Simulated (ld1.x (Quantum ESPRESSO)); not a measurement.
# Pseudopotential generation for Si: RRKJ, PBEsol

Task: generate the file, and judge it by its errors in other configurations, its logarithmic derivatives, its ghosts and its cutoff.

The numbers are computed with ld1.x (Quantum ESPRESSO) 7.5 (PBEsol, scalar-relativistic, spin-unpolarised reference atom).

## (1) The design

The settings as typed:

* element: silicon (Si, Z = 14)
* type: norm-conserving RRKJ (Kleinman–Bylander form)
* frozen core: [He]
* valence charge: 12
* reference configuration: 2s2 2p6 3s2 3p2
* partial waves: 2s (bound): rc 0.55 bohr; 2p (bound): rc 0.70 bohr; 3d channel at 0.5 Ry: rc 0.75 bohr
* occupied shells without a wave: 3p, 3s
* local potential: the d channel
* core correction: not asked for

An earlier all-electron run gives the scale for the radii.

All-electron outer shells of the reference configuration (PBEsol, scalar-relativistic, ld1.x):

| shell | level (eV) | outermost node (bohr) | outermost maximum (bohr) |
| --- | --- | --- | --- |
| 1s | -1782.33 | – | 0.07 |
| 2s | -139.13 | 0.15 | 0.45 |
| 2p | -95.42 | – | 0.39 |
| 3s | -10.77 | 0.72 | 1.80 |
| 3p | -4.06 | 0.72 | 2.17 |

## (2) Generation

Si.in

```
 &input
   title='Si', zed=14., rel=1, dft='PBESOL', iswitch=3,
   config='[Ne] 3s2 3p2 3d-2',
   nld=3, rlderiv=0.85, eminld=-12.0, emaxld=5.0, deld=0.04
 /
 &inputp
   pseudotype=2, tm=.false., rho0=0.02, lloc=2,
   nlcc=.false.,
   file_pseudopw='Si.UPF', file_wfcaegen='ae.wfc', file_wfcncgen='nc.wfc', file_beta='beta', file_chi='chi'
 /
3
2S  1  0   2.00   0.00  0.55  0.55  0.0
2P  2  1   6.00   0.00  0.70  0.70  0.0
3D  3  2  -2.00   0.50  0.75  0.75  0.0
 &test
   configts(1)='2s2 2p6 3s2 3p2'
 /
```

Started as:

```console
$ ld1.x < Si.in > Si.out
```

The output, Si.out (without the banner and most projector matrices):

```text
     Program LD1 v.7.5
     --------------------------- All-electron run ----------------------------

     Si
     scalar relativistic calculation

     atomic number is 14.00
     dft =PBESOL   lsd =0 sic =0 latt =0  beta=0.20 tr2=1.0E-14
     Exchange-correlation= PBESOL
                           (   1   4  10   8   0   0   0)
     mesh =1141 r(mesh) = 100.57892 a.u. xmin = -7.00 dx = 0.01250
     1 Ry =  13.60569312 eV, c = 137.03599908

     n l     nl                  e(Ry)          e(Ha)          e(eV)
     1 0     1S 1( 2.00)      -130.9990       -65.4995     -1782.3324
     2 0     2S 1( 2.00)       -10.2257        -5.1129      -139.1279
     2 1     2P 1( 6.00)        -7.0136        -3.5068       -95.4248
     3 0     3S 1( 2.00)        -0.7915        -0.3957       -10.7685
     3 1     3P 1( 2.00)        -0.2982        -0.1491        -4.0571

     final scf error:  6.2E-15 reached in  20 iterations

     Etot =    -578.597829 Ry,    -289.298915 Ha,   -7872.224505 eV

     Ekin =     579.894884 Ry,     289.947442 Ha,    7889.871831 eV
     Encl =   -1382.421929 Ry,    -691.210964 Ha,  -18808.808532 eV
     Eh   =     264.113140 Ry,     132.056570 Ha,    3593.442338 eV
     Exc  =     -40.183924 Ry,     -20.091962 Ha,    -546.730142 eV

     normalization and overlap integrals

     s(1S/1S) =  1.000000  <r> =   0.1114  <r2> =    0.0167  r(max) =   0.0723
     s(2S/2S) =  1.000000  <r> =   0.5688  <r2> =    0.3868  r(max) =   0.4543
     s(2P/2P) =  1.000000  <r> =   0.5380  <r2> =    0.3655  r(max) =   0.3861
     s(3S/3S) =  1.000000  <r> =   2.1657  <r2> =    5.4671  r(max) =   1.7967
     s(3P/3P) =  1.000000  <r> =   2.7905  <r2> =    9.3722  r(max) =   2.1672

     ------------------------ End of All-electron run ------------------------

     --------------------- Generating NC pseudopotential ---------------------

      Generating local pot.: lloc=2, matching radius rcloc =   0.7500

      Wfc   2S  rcut= 0.555  Estimated cut-off energy=      151.26 Ry
      Using 4 Bessel functions for this wfc, rho(0) = 0.020
      This function has    0 nodes for 0 < r <    0.555

      Wfc   2P  rcut= 0.695  Estimated cut-off energy=      368.94 Ry
      This function has    0 nodes for 0 < r <    0.695

     ------------------- End of pseudopotential generation -------------------

     [... the all-electron block is printed once more ...]


     Computing logarithmic derivative in   0.85403
     Message from routine run_pseudo:
     Warning: convergence not achieved
     Computing logarithmic derivative in   0.85403
     Computing the partial wave expansion
     R is outside the sphere for l=    0 j= 0.00
     R is outside the sphere for l=    1 j= 0.00
       no projector for channel:   2

     ---------------------- Testing the pseudopotential ----------------------

     Si
     scalar relativistic calculation

     atomic number is 14.00   valence charge is 12.00
     dft =PBESOL   lsd =0 sic =0 latt =0  beta=0.20 tr2=1.0E-14
     mesh =1141 r(mesh) = 100.57892 xmin = -7.00 dx = 0.01250

     n l     nl             e AE (Ry)        e PS (Ry)    De AE-PS (Ry)
     1 0     2S   1( 2.00)      -10.22571      -10.22576        0.00005
     2 1     2P   1( 6.00)       -7.01359       -7.01366        0.00007
     2 0     3S   1( 2.00)       -0.79147       -0.79245        0.00098
     3 1     3P   1( 2.00)       -0.29819       -0.29589       -0.00230

     eps = 1.1E-12  iter =201

     Etot =    -578.597829 Ry,    -289.298915 Ha,   -7872.224505 eV
     Etotps =  -201.724693 Ry,    -100.862347 Ha,   -2744.604269 eV

     Ekin =     151.405439 Ry,      75.702719 Ha,    2059.975938 eV
     Encl =    -454.401146 Ry,    -227.200573 Ha,   -6182.442549 eV
     Ehrt =     143.805411 Ry,      71.902706 Ha,    1956.572292 eV
     Ecxc =     -22.129434 Ry,     -11.064717 Ha,    -301.086292 eV
     Epseu=     -20.404963 Ry,     -10.202481 Ha,    -277.623658 eV

     ---------------------- End of pseudopotential test ----------------------
```

Wall time 5.6 s (1 thread of Neoverse-V1, shared host). This counts the later configuration tests of the new file too.

Partial waves on a coarse radial grid (AE all-electron, PS pseudo):

```
r (bohr)   2p AE   2p PS    2s AE   2s PS
   0.038  0.0970  0.0403  -0.5842  0.0190
   0.075  0.2947  0.1518  -0.5976  0.0669
   0.113  0.5244  0.3255  -0.3522  0.1668
   0.150  0.7353  0.5312  -0.0219  0.3178
   0.188  0.9205  0.7546   0.3238  0.5159
   0.225  1.0642  0.9604   0.6255  0.7279
   0.263  1.1740  1.1397   0.8815  0.9378
   0.300  1.2467  1.2704   1.0742  1.1123
   0.338  1.2907  1.3543   1.2167  1.2469
   0.375  1.3084  1.3894   1.3077  1.3315
   0.413  1.3054  1.3851   1.3597  1.3756
   0.450  1.2863  1.3522   1.3772  1.3855
   0.488  1.2537  1.3000   1.3683  1.3710
   0.525  1.2125  1.2404   1.3395  1.3397
   0.563  1.1632  1.1767   1.2944  1.2944
   0.600  1.1106  1.1155   1.2397  1.2397
   0.638  1.0535  1.0545   1.1760  1.1760
   0.675  0.9964  0.9965   1.1095  1.1095
   0.713  0.9374  0.9374   1.0388  1.0388
   0.750  0.8803  0.8803   0.9694  0.9694
   0.788  0.8228  0.8228   0.8990  0.8990
   0.825  0.7685  0.7685   0.8321  0.8321
   0.863  0.7148  0.7148   0.7660  0.7660
   0.900  0.6647  0.6647   0.7046  0.7046
   0.938  0.6158  0.6158   0.6448  0.6448
   0.975  0.5707  0.5707   0.5902  0.5902
```

[end of part 1 of 2]
